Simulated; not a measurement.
# Mg4Cd: a closer look at a trial structure

The task, for Mg4Cd: compute bands, density of states and charges, tighten the relaxation, compute its phonons and repeat the electronic structure at other levels of theory.

Computed with an electronic-structure code (DFT PBE, scalar-relativistic, plane waves, PAW, unless a step names another level, unless a step's input says otherwise).

## (1) The system as given

The structure is orthorhombic, space group Cmmm (No. 65). Conventional cell: a = 4.811 Å, b = 10.531 Å, c = 4.856 Å, α = 90.00°, β = 90.00°, γ = 90.00°. Around Mg (site symmetry m2m) lie 2 Cd at 2.90 Å and 5 Mg at 3.17 to 3.19 Å. Mg (site symmetry m2m) is surrounded by 2 Cd at 2.91 Å and 9 Mg at 3.13 to 3.42 Å. Cd (site symmetry mmm) has 8 Mg at 2.90 to 2.91 Å as nearest neighbours.

Coordinates:

```
CELL_PARAMETERS angstrom
2.40573 -5.26554 0.00000
2.40573 5.26554 0.00000
0.00000 0.00000 4.85604
ATOMIC_POSITIONS crystal
Mg 0.65064 0.34936 0.00000
Mg 0.84475 0.15525 0.50000
Mg 0.34936 0.65064 0.00000
Mg 0.15525 0.84475 0.50000
Cd 0.50000 0.50000 0.50000
```

The cell was relaxed beforehand at this level, from a database cell with other species swapped in; it is a trial structure. At a tolerance of 0.05 Å it has space group Cmmm (No. 65); it has 24.61 Å³/atom, an uncorrected energy of +0.03 eV/atom over the elements.

## (2) Electronic structure at the relaxed geometry

input.yaml reads:

```yaml
crystal:
  lattice:
    - [2.4057297542, -5.2655355182, 0.0]
    - [2.4057297542, 5.2655355182, 0.0]
    - [0.0, 0.0, 4.8560446371]
  atoms:
    - { symbol: Mg, position: [0.65063802, 0.34936198, 0.0] }
    - { symbol: Mg, position: [0.8447537736, 0.1552462264, 0.5] }
    - { symbol: Mg, position: [0.34936198, 0.65063802, 0.0] }
    - { symbol: Mg, position: [0.1552462264, 0.8447537736, 0.5] }
    - { symbol: Cd, position: [0.5, 0.5, 0.5] }
basis:
  ecutwfc: 420
kpoints:
  mp_grid: { grid: [8, 8, 8] }
  band_path:
    path:
      - [[0.0, 0.0, 0.0], [-0.5, 0.5, 0.0], [-0.30218535, 0.69781465, 0.0]]
      - [[0.30218535, 0.30218535, 0.0], [0.0, 0.0, 0.0], [0.0, 0.0, 0.5], [0.30218535, 0.30218535, 0.5]]
      - [[-0.30218535, 0.69781465, 0.5], [-0.5, 0.5, 0.5], [-0.5, 0.5, 0.0]]
      - [[0.0, 0.0, 0.0], [0.0, 0.5, 0.0], [0.0, 0.5, 0.5], [0.0, 0.0, 0.5], [-0.5, 0.5, 0.5]]
    npoints: 14
hamiltonian:
  xc: pbe
scf:
  occupations: { method: gaussian, width: 0.1 }
  n_extra_bands: 12
output:
  forces: true
  stress: true
  eigenvalues: true
  populations: true
  dos: { projected: true, de: 0.02, nscf_kmesh: { grid: [10, 10, 10] } }
  bader: true
```

Started as:

```sh
$ dft run input.yaml --threads 1 --pin off --max-ram 2048MiB --backend cpu --events-out ev --progress --plain --runs-dir out
```

The program printed:

```text
Warning: RAYON_NUM_THREADS=1 ignored (pool sized by the plan → 1); use --threads N
scf.n_extra_bands = 12 over 30 filled bands (N_el = 60.0): the run solves 42 bands
Engine: dft, aarch64-unknown-linux-gnu
Pseudopotentials: kind: paw
Pseudopotential: Mg, paw, valence charge 10, recommended cutoff 420 eV (normal), Mg.paw
Pseudopotential: Cd, paw, valence charge 20, recommended cutoff 420 eV (normal), Cd.paw
Functional definition: PBE
  parameter kappa = 0.804
  parameter beta = 0.06672455060314922
  exchange = pbe_x(kappa = kappa, mu = beta*pi^2/3)
  correlation = pbe_c(beta = beta)
Crystal: 5 atoms, lattice volume = 123.027 Å³
Basis set: ecut = 420 eV, 2369 PW (Γ), exchange–correlation on 80×80×72 points (8 copies of the dense FFT grid, shifted against one another)
Bands: 42, of which v1, the nominal top of the filled ones, is band 30 counted from 1 (29 counted from 0)
Symmetry: 8 space group operations
Space group: Cmmm (ITA 65), of the structure as read, at distance tolerance 5.0e-5 Å
k-points: 105 of 512
Non-local potential: Mg, projectors of the file, l = 0: 3, l = 1: 2, l = 2: 1
Non-local potential: Cd, projectors of the file, l = 0: 3, l = 1: 2, l = 2: 2, l = 3: 1
PAW form: soft (Blöchl's): semilocal exchange-correlation on the pseudo side does not see the compensation charge
PAW one-centre angular grid: Mg, 110 points (default); XC on 64 Gauss nodes
PAW one-centre angular grid: Cd, 590 points (default); XC on 64 Gauss nodes
Initial density: superposition of atomic densities (neutral atoms: chi_scale 0, normalization atom), corrected by the library's trained network
Initial wavefunctions: pseudopotential atomic-orbital guess
Functional: x = pbe(κ = 0.804, μ = 0.2195149727645171), c = pbe(β = 0.06672455060314922)
SCF iter   1: F=—  HF=-15949.531117 eV  |F-HF|=—  |Δ(HF+E_count)|=         —  Δρ=1.58e-3  dr2=8.89e-3  ethr=1.77e-3  ⟨swp⟩=8.6  Hψ=20249  notcnv=0  defer=149
preconditioner: auto → LDOS  [metal: Δε(μ)=0.028 eV  Ē_g=10.549 eV  σ=0.100 eV  W_gap=0.15  n_scr=26 (ndim 8)  ℏωp=15.0 eV  f_vac=0.014  D(μ)=1.61/eV (n_scr^D=8)  β→1.0]
SCF iter   2: F=—  HF=-15949.529094 eV  |F-HF|=—  |Δ(HF+E_count)|=   2.02e-3  Δρ=6.06e-4  dr2=8.68e-4  ethr=1.48e-5  ⟨swp⟩=2.0  Hψ=6297  notcnv=0  defer=202
SCF iter   3: F=—  HF=-15949.528994 eV  |F-HF|=—  |Δ(HF+E_count)|=   9.99e-5  Δρ=1.40e-4  dr2=4.07e-5  ethr=1.45e-6  ⟨swp⟩=2.0  Hψ=5344  notcnv=0  defer=202
SCF iter   4: F=—  HF=-15949.528968 eV  |F-HF|=—  |Δ(HF+E_count)|=   2.54e-5  Δρ=9.73e-5  dr2=1.03e-5  ethr=6.78e-8  ⟨swp⟩=2.0  Hψ=6493  notcnv=0  defer=202
SCF iter   5: F=—  HF=-15949.528966 eV  |F-HF|=—  |Δ(HF+E_count)|=   2.81e-6  Δρ=2.98e-5  dr2=8.33e-7  ethr=1.71e-8  ⟨swp⟩=2.0  Hψ=6997  notcnv=0  defer=202
SCF iter   6: F=-15949.528965 eV  HF=-15949.528965 eV  |F-HF|=7.46e-9  |Δ(HF+E_count)|=   1.15e-7  Δρ=5.03e-6  dr2=2.66e-8  ethr=1.67e-10  ⟨swp⟩=9.8  Hψ=20061  notcnv=0
SCF 1 converged in 6 iterations: F = -15949.528965 eV  dr2 = 2.66e-8
NSCF: frozen V_eff on 158 k-points
NSCF: frozen V_eff on 186 k-points
SCF converged after 6 iterations
Free energy (F): -15949.528965 eV
Harris-Foulkes:  -15949.528965 eV  (|F-HF|=7.46e-9)
Internal energy: -15949.520494 eV  (E = F + TS)
E sigma→0 (E₀):  -15949.524730 eV
Entropy (-TS):   -0.008471 eV (-1.694 meV/atom)
Fermi energy:    6.436100 eV
--- Per-component energies (eV) ---
  E_band       = -1957.780016
  E_kinetic    = 803.486098
  E_local      = -10663.032572  (includes V_loc(G=0)·N_el)
  E_nonlocal   = 413.140158
  E_hartree    = 4253.333429
  E_xc         = -290.950246
  E_vxc        = -369.054178  (∫ρ·V_xc dr)
  E_paw        = -5250.564405  (= ΣΔE_a)
  E_vpaw       = -648.978811  (= ΣTr[D̂ρ^β])
  E_aug_tail   = -0.000001  (compensation charges beyond the density's cutoff)
  E_ewald      = -5214.932956
  E_smearing   = -0.008471  (= −TS)
  E_closure    = 0.000000  (closes the sum)
  Σ components = -15949.528965   (vs F -15949.528965, Δ=0.00e0)
--- Forces (eV/Å), atoms counted from 1 ---
  atom   1  Mg     0.00000000     0.00063684     0.00000000
  atom   2  Mg     0.00000000     0.00057272     0.00000000
  atom   3  Mg     0.00000000    -0.00063684    -0.00000000
  atom   4  Mg     0.00000000    -0.00057272    -0.00000000
  atom   5  Cd     0.00000000     0.00000000     0.00000000
  max |Σ_I F_I| component: 3.25e-19 eV/Å
--- Stress (GPa, compression-positive) ---
       -0.010406       0.000000      -0.000000
        0.000000       0.002736       0.000000
       -0.000000       0.000000      -0.015524
  P = ⅓ Tr σ = -0.0077 GPa (-0.077 kbar)
--- Band table (eV; the first three rows and the last of 105) ---
  k-point 0: bands = ["-96.5895", "-69.7397", "-69.7381", "-69.5500", "-69.5486", "-57.6270", "-57.6225", "-57.6156", "-36.5026", "-36.5003", "-36.4976", "-36.4900", "-36.4890", "-36.4790", "-36.3181", "-36.3101", "-36.3058", "-36.2974", "-36.2955", "-36.2906", "-2.5767", "-2.5105", "-2.4905", "-2.4441", "-2.3826", "-0.5960", "4.6242", "4.9989", "5.5885", "6.9402", "7.0087", "7.1305", "7.8957", "8.5097", "10.3940", "11.4728", "11.8239", "12.4902", "12.6108", "13.0116", "13.0601", "13.4254"]
  k-point 1: bands = ["-96.5895", "-69.7397", "-69.7381", "-69.5500", "-69.5486", "-57.6270", "-57.6225", "-57.6156", "-36.5026", "-36.5003", "-36.4976", "-36.4900", "-36.4890", "-36.4790", "-36.3181", "-36.3102", "-36.3058", "-36.2975", "-36.2955", "-36.2906", "-2.5704", "-2.5102", "-2.4943", "-2.4416", "-2.3850", "-0.5012", "4.3105", "5.0918", "5.0929", "7.0910", "7.2172", "7.9785", "8.0118", "8.5047", "9.5894", "10.5378", "11.4528", "12.4475", "12.5138", "12.7974", "13.2082", "13.5974"]
  k-point 2: bands = ["-96.5895", "-69.7397", "-69.7381", "-69.5500", "-69.5486", "-57.6270", "-57.6225", "-57.6156", "-36.5026", "-36.5002", "-36.4976", "-36.4900", "-36.4891", "-36.4789", "-36.3181", "-36.3102", "-36.3058", "-36.2976", "-36.2954", "-36.2906", "-2.5562", "-2.5094", "-2.5034", "-2.4350", "-2.3905", "-0.2224", "3.2537", "5.2144", "5.3578", "7.3186", "7.4778", "8.0223", "8.1812", "9.1144", "9.4818", "9.7413", "10.2993", "11.4219", "11.4246", "12.0782", "14.7029", "15.2087"]
  k-point 104: bands = ["-96.5895", "-69.7394", "-69.7385", "-69.5495", "-69.5491", "-57.6270", "-57.6225", "-57.6156", "-36.4996", "-36.4982", "-36.4964", "-36.4954", "-36.4904", "-36.4784", "-36.3189", "-36.3094", "-36.2994", "-36.2969", "-36.2969", "-36.2963", "-2.5402", "-2.5357", "-2.4982", "-2.4014", "-2.3999", "1.5354", "2.2569", "3.0343", "3.3384", "6.6343", "8.0380", "8.2262", "8.5917", "11.6964", "11.7008", "12.6512", "12.7913", "12.8171", "12.8687", "13.4533", "13.5498", "13.5866"]
--- Löwdin populations: 5 sites ---
  site symbol       q [e]
     0     Mg      9.4390
     1     Mg      9.4214
     2     Mg      9.4390
     3     Mg      9.4214
     4     Cd     19.5839
  spilling = 0.044921 (of n_electrons = 60.000000)
--- Bader charges: 5 sites ---
  site symbol  charge [e]  shift [e]
     0     Mg      0.4906     0.0000
     1     Mg      0.8241     0.0000
     2     Mg      0.4906     0.0000
     3     Mg      0.8241     0.0000
     4     Cd     -2.6294     0.0000
  estimated error of the sums over rays = 3.6e-4 e
```

Run time: 1.8 min. Hardware: 1 thread of Arm Neoverse V1, shared host; peak memory 0.81 GiB.

Site by site:

```
atom  Löwdin electrons  Bader charge (e)  Bader volume (Å³)
 Mg1              9.44             +0.49               20.1
 Mg2              9.42             +0.82               15.8
 Mg3              9.44             +0.49               20.1
 Mg4              9.42             +0.82               15.8
 Cd5             19.58             -2.63               51.2
```

The Löwdin counts miss 2.70 of the 60 electrons, which the atomic orbitals do not span, so they are no charges.

From bands.tsv, the levels nearest the Fermi level at the path's corners, in eV from the Fermi level:

| point | band 26 | band 27 | band 28 | band 29 | band 30 | band 31 | band 32 | band 33 |
| --- | --- | --- | --- | --- | --- | --- | --- | --- |
| Γ | -7.03 | -1.81 | -1.44 | -0.85 | 0.50 | 0.57 | 0.69 | 1.46 |
| Y | -5.82 | -5.47 | -0.76 | 0.46 | 0.52 | 0.60 | 1.12 | 1.85 |
| C0 | -5.31 | -4.42 | -3.80 | 0.54 | 0.78 | 1.01 | 1.50 | 2.39 |
| Σ0 | -5.31 | -4.42 | -3.80 | 0.54 | 0.78 | 1.01 | 1.50 | 2.39 |
| Γ | -7.03 | -1.81 | -1.44 | -0.85 | 0.50 | 0.57 | 0.69 | 1.46 |
| Z | -5.93 | -4.66 | -0.51 | -0.34 | 0.01 | 1.33 | 1.41 | 2.03 |
| A0 | -4.31 | -3.14 | -2.85 | -2.84 | -2.45 | -1.29 | 1.84 | 2.48 |
| E0 | -4.31 | -3.14 | -2.85 | -2.84 | -2.45 | -1.29 | 1.84 | 2.48 |
| T | -4.90 | -4.18 | -3.40 | -3.10 | 0.20 | 1.60 | 1.79 | 2.16 |
| Y | -5.82 | -5.47 | -0.76 | 0.46 | 0.52 | 0.60 | 1.12 | 1.85 |
| Γ | -7.03 | -1.81 | -1.44 | -0.85 | 0.50 | 0.57 | 0.69 | 1.46 |
| S | -5.53 | -4.47 | -2.11 | -2.08 | 0.51 | 1.67 | 1.71 | 2.03 |
| R | -4.47 | -3.38 | -3.19 | -2.19 | -1.29 | -0.59 | -0.48 | 1.13 |
| Z | -5.93 | -4.66 | -0.51 | -0.34 | 0.01 | 1.33 | 1.41 | 2.03 |
| T | -4.90 | -4.18 | -3.40 | -3.10 | 0.20 | 1.60 | 1.79 | 2.16 |

Counts of states by energy window (eV from the Fermi level), total and by projection:

```csv
from,to,total,Mg 3s,Cd 5s
-8,-7,0.00,0.00,0.00
-7,-6,0.62,0.41,0.20
-6,-5,1.18,0.63,0.53
-5,-4,0.88,0.61,0.24
-4,-3,1.43,1.12,0.19
-3,-2,1.71,1.21,0.20
-2,-1,1.88,1.01,0.15
-1,0,2.31,0.63,0.10
0,1,1.83,0.40,0.07
1,2,2.35,0.54,0.07
2,3,2.53,0.34,0.05
3,4,2.74,0.31,0.05
4,5,2.94,0.23,0.03
5,6,3.09,0.13,0.02
```

A further 50 or so states lie below the table's range.

(Part 1 of 3 ends here.)
